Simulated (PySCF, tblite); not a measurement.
# C6H15AlSi: geometry, infrared bands and NMR shifts

Wanted: the infrared bands and NMR shifts of C6H15AlSi (`C=C[CH2][AlH][C@@H](C)C[SiH3]`), by calculation.

The runs use tblite 0.8.0 and PySCF 2.14.0, with density-fitted response routines of our own; the level of theory stands in each step. All values are computed, except where a source is named. Atoms are numbered from 0 throughout.

## 1. Starting geometry

23 atoms, charge 0, multiplicity 1; geometry from: force field or distance geometry start.

Bonds of the start (Å): C0–C1 1.34, C1–C2 1.47, C2–Al3 2.00, Al3–C4 2.00, C4–C5 1.52, C4–C6 1.49, C6–Si7 1.86, C0–H8 1.08, C0–H9 1.09, C1–H10 1.08, C2–H11 1.12, C2–H12 1.11, Al3–H13 1.60, C4–H14 1.11, C5–H15 1.12, C5–H16 1.10, C5–H17 1.10, C6–H18 1.12, C6–H19 1.11, Si7–H20 1.49, Si7–H21 1.48, Si7–H22 1.45.

## 2. Relaxing the molecule with GFN2-xTB

The job: settings as JSON, then the geometry in Å.

```
{"job": {"kind": "relax", "xc": "GFN2-xTB", "basis": "xTB"}, "charge": 0, "multiplicity": 1}
C      4.157000     0.779900     0.285700
C      3.059600     0.057700     0.543500
C      2.087100    -0.115200    -0.540900
Al     0.274100     0.608300    -0.083800
C     -1.303900    -0.564700    -0.472500
C     -0.805700    -1.991600    -0.287000
C     -2.411800    -0.314600     0.495900
Si    -3.002300     1.443900     0.480000
H      4.934200     0.962800     1.014600
H      4.250100     1.215700    -0.709100
H      2.889000    -0.404600     1.506700
H      2.001800    -1.208900    -0.750500
H      2.436100     0.441700    -1.438400
H      0.024500     2.189400    -0.135400
H     -1.604800    -0.356300    -1.520700
H     -0.152400    -2.000000     0.626100
H     -1.665200    -2.663300    -0.174300
H     -0.196500    -2.267800    -1.154100
H     -2.141800    -0.601100     1.544700
H     -3.261700    -0.959100     0.203500
H     -3.817800     1.638900    -0.746700
H     -3.839400     1.728100     1.671400
H     -1.915000     2.407900     0.470400
```

The run is started by

```console
> OMP_NUM_THREADS=1 python probes_run.py task.json out
```

One launch serves the whole session: the jobs run in the order shown.

The program printed:

```text
step      E/eV     max force
  0    -631.07878    1.767
  1    -631.22877    1.287
  2    -631.33246    0.889
  3    -631.39957    0.628
  4    -631.45918    0.663
  5    -631.48830    0.583
  6    -631.52405    0.372
  7    -631.54956    0.356
  8    -631.57257    0.364
  9    -631.58910    0.351
 10    -631.60297    0.251
 11    -631.61468    0.227
 12    -631.62469    0.290
 13    -631.63251    0.315
 14    -631.63837    0.227
 15    -631.64313    0.178
 16    -631.64758    0.178
 17    -631.65173    0.182
 18    -631.65570    0.171
 19    -631.65961    0.145
 20    -631.66338    0.164
 21    -631.66718    0.150
 22    -631.67084    0.156
 23    -631.67375    0.112
 24    -631.67599    0.099
 25    -631.67804    0.124
 26    -631.68023    0.154
 27    -631.68269    0.128
 28    -631.68511    0.105
 29    -631.68712    0.101
 30    -631.68886    0.115
 31    -631.69060    0.123
 32    -631.69242    0.096
 33    -631.69434    0.098
 34    -631.69641    0.101
 35    -631.69878    0.128
 36    -631.70152    0.126
 37    -631.70434    0.118
 38    -631.70675    0.104
 39    -631.70870    0.088
 40    -631.71029    0.081
 41    -631.71159    0.079
 42    -631.71284    0.076
 43    -631.71423    0.085
 44    -631.71569    0.099
 45    -631.71687    0.069
 46    -631.71759    0.047
 47    -631.71814    0.050
 48    -631.71878    0.068
 49    -631.71958    0.080
 50    -631.72047    0.066
 51    -631.72134    0.061
 52    -631.72216    0.059
 53    -631.72298    0.064
 54    -631.72378    0.059
 55    -631.72450    0.051
 56    -631.72519    0.056
 57    -631.72597    0.064
 58    -631.72689    0.072
 59    -631.72781    0.090
 60    -631.72866    0.061
 61    -631.72946    0.067
 62    -631.73041    0.070
 63    -631.73139    0.065
 64    -631.73238    0.065
 65    -631.73322    0.051
 66    -631.73391    0.057
 67    -631.73457    0.054
 68    -631.73528    0.045
 69    -631.73599    0.049
 70    -631.73665    0.057
 71    -631.73731    0.056
 72    -631.73799    0.055
 73    -631.73870    0.051
 74    -631.73944    0.054
 75    -631.74021    0.060
 76    -631.74095    0.048
 77    -631.74162    0.057
 78    -631.74224    0.053
 79    -631.74289    0.066
 80    -631.74367    0.064
 81    -631.74457    0.051
 82    -631.74534    0.046
 83    -631.74588    0.050
 84    -631.74667    0.056
 85    -631.74783    0.072
 86    -631.74938    0.082
 87    -631.75078    0.069
 88    -631.75177    0.067
 89    -631.75252    0.066
 90    -631.75341    0.070
 91    -631.75446    0.147
 92    -631.75562    0.065
 93    -631.75671    0.068
 94    -631.75763    0.047
 95    -631.75821    0.045
 96    -631.75903    0.061
 97    -631.75959    0.045
 98    -631.76008    0.071
 99    -631.76046    0.043
100    -631.76076    0.037
101    -631.76104    0.032
102    -631.76134    0.039
103    -631.76181    0.050
104    -631.76229    0.053
105    -631.76275    0.053
106    -631.76316    0.049
107    -631.76359    0.039
108    -631.76405    0.037
109    -631.76450    0.044
110    -631.76497    0.045
111    -631.76555    0.056
112    -631.76642    0.090
113    -631.76769    0.116
114    -631.76935    0.112
115    -631.77098    0.123
116    -631.77208    0.150
117    -631.77342    0.087
118    -631.77456    0.071
119    -631.77595    0.074
120    -631.77709    0.095
121    -631.77864    0.097
122    -631.78020    0.083
123    -631.78108    0.096
124    -631.78182    0.073
125    -631.78250    0.074
126    -631.78311    0.053
127    -631.78379    0.064
128    -631.78458    0.056
129    -631.78575    0.058
130    -631.78654    0.056
131    -631.78701    0.103
132    -631.78793    0.085
133    -631.78849    0.084
134    -631.78905    0.043
135    -631.78944    0.045
136    -631.78993    0.056
137    -631.79048    0.061
138    -631.79117    0.078
139    -631.79180    0.065
140    -631.79226    0.066
141    -631.79261    0.070
142    -631.79306    0.066
143    -631.79382    0.054
144    -631.79423    0.032
145    -631.79449    0.033
146    -631.79469    0.053
147    -631.79495    0.038
148    -631.79533    0.051
149    -631.79580    0.048
150    -631.79622    0.041
151    -631.79649    0.036
152    -631.79671    0.038
153    -631.79696    0.037
154    -631.79732    0.044
155    -631.79769    0.059
156    -631.79805    0.058
157    -631.79835    0.047
158    -631.79865    0.041
159    -631.79901    0.045
160    -631.79944    0.048
161    -631.79989    0.047
162    -631.80031    0.047
163    -631.80069    0.052
164    -631.80109    0.056
165    -631.80153    0.041
166    -631.80206    0.043
167    -631.80245    0.052
168    -631.80292    0.066
169    -631.80333    0.056
170    -631.80368    0.039
171    -631.80396    0.038
172    -631.80417    0.028
173    -631.80433    0.027
174    -631.80447    0.029
175    -631.80464    0.037
176    -631.80486    0.044
177    -631.80513    0.042
178    -631.80539    0.033
179    -631.80561    0.027
180    -631.80581    0.031
181    -631.80602    0.036
182    -631.80624    0.034
183    -631.80647    0.027
184    -631.80674    0.031
185    -631.80708    0.046
186    -631.80753    0.053
187    -631.80808    0.051
188    -631.80870    0.061
189    -631.80939    0.061
190    -631.81017    0.061
191    -631.81108    0.066
192    -631.81200    0.058
193    -631.81297    0.062
194    -631.81383    0.053
195    -631.81483    0.071
196    -631.81568    0.066
197    -631.81657    0.078
198    -631.81728    0.072
199    -631.81808    0.067
200    -631.81882    0.098
201    -631.81961    0.058
202    -631.82033    0.067
203    -631.82103    0.081
204    -631.82190    0.080
205    -631.82311    0.078
206    -631.82411    0.076
207    -631.82489    0.092
208    -631.82552    0.055
209    -631.82604    0.037
210    -631.82650    0.039
211    -631.82702    0.048
212    -631.82749    0.047
213    -631.82795    0.044
214    -631.82845    0.051
215    -631.82904    0.047
216    -631.82979    0.075
217    -631.83060    0.088
218    -631.83154    0.063
219    -631.83242    0.077
220    -631.83344    0.066
221    -631.83423    0.071
222    -631.83481    0.046
223    -631.83522    0.037
224    -631.83546    0.036
225    -631.83559    0.037
226    -631.83568    0.024
227    -631.83576    0.025
228    -631.83580    0.018
229    -631.83584    0.014
230    -631.83587    0.014
231    -631.83591    0.013
232    -631.83594    0.017
233    -631.83599    0.015
234    -631.83603    0.012
235    -631.83608    0.013
236    -631.83613    0.013
237    -631.83617    0.015
238    -631.83620    0.012
239    -631.83624    0.013
240    -631.83628    0.015
241    -631.83633    0.020
242    -631.83641    0.023
243    -631.83651    0.022
244    -631.83663    0.028
245    -631.83676    0.030
246    -631.83689    0.025
247    -631.83704    0.028
248    -631.83721    0.028
249    -631.83739    0.028
250    -631.83757    0.028
251    -631.83773    0.031
252    -631.83785    0.031
253    -631.83797    0.036
254    -631.83808    0.025
255    -631.83818    0.021
256    -631.83829    0.023
257    -631.83843    0.032
258    -631.83862    0.038
259    -631.83884    0.035
260    -631.83909    0.034
261    -631.83933    0.039
262    -631.83957    0.041
263    -631.83982    0.034
264    -631.84010    0.057
265    -631.84034    0.053
266    -631.84067    0.038
267    -631.84096    0.029
268    -631.84117    0.035
269    -631.84136    0.045
270    -631.84151    0.033
271    -631.84165    0.020
272    -631.84175    0.017
273    -631.84180    0.018
274    -631.84186    0.014
275    -631.84190    0.013
276    -631.84195    0.016
277    -631.84199    0.016
278    -631.84201    0.009
```

Wall time 3 s (1 thread of Arm Neoverse V1, shared host); peak memory 0.19 GiB.

The steps of the relaxation: (not every step is listed)

```csv
step,energy from step 0 (eV),largest force (eV/Å)
0,0.0000,1.7666
1,-0.1500,1.2869
2,-0.2537,0.8891
3,-0.3208,0.6285
4,-0.3804,0.6626
5,-0.4095,0.5826
6,-0.4453,0.3717
7,-0.4708,0.3556
8,-0.4938,0.3642
34,-0.6176,0.1012
60,-0.6499,0.0613
86,-0.6706,0.0823
112,-0.6876,0.0897
138,-0.7124,0.0780
164,-0.7223,0.0561
190,-0.7314,0.0613
216,-0.7510,0.0751
242,-0.7576,0.0226
268,-0.7624,0.0350
273,-0.7630,0.0179
274,-0.7631,0.0138
275,-0.7631,0.0128
276,-0.7632,0.0157
277,-0.7632,0.0158
278,-0.7632,0.0090
```

Close pairs (by a distance rule), those that changed most:

```csv
bond,before (Å),after (Å),change (Å)
C4–C6,1.493,1.544,+0.052
Al3–H13,1.602,1.552,-0.050
C6–Si7,1.855,1.895,+0.040
Si7–H22,1.453,1.489,+0.036
C5–H15,1.123,1.090,-0.033
C6–H18,1.120,1.097,-0.024
Si7–H21,1.484,1.462,-0.021
C1–C2,1.467,1.488,+0.021
```

The next job starts from the end point, and lists it.

[end of part 1 of 2]
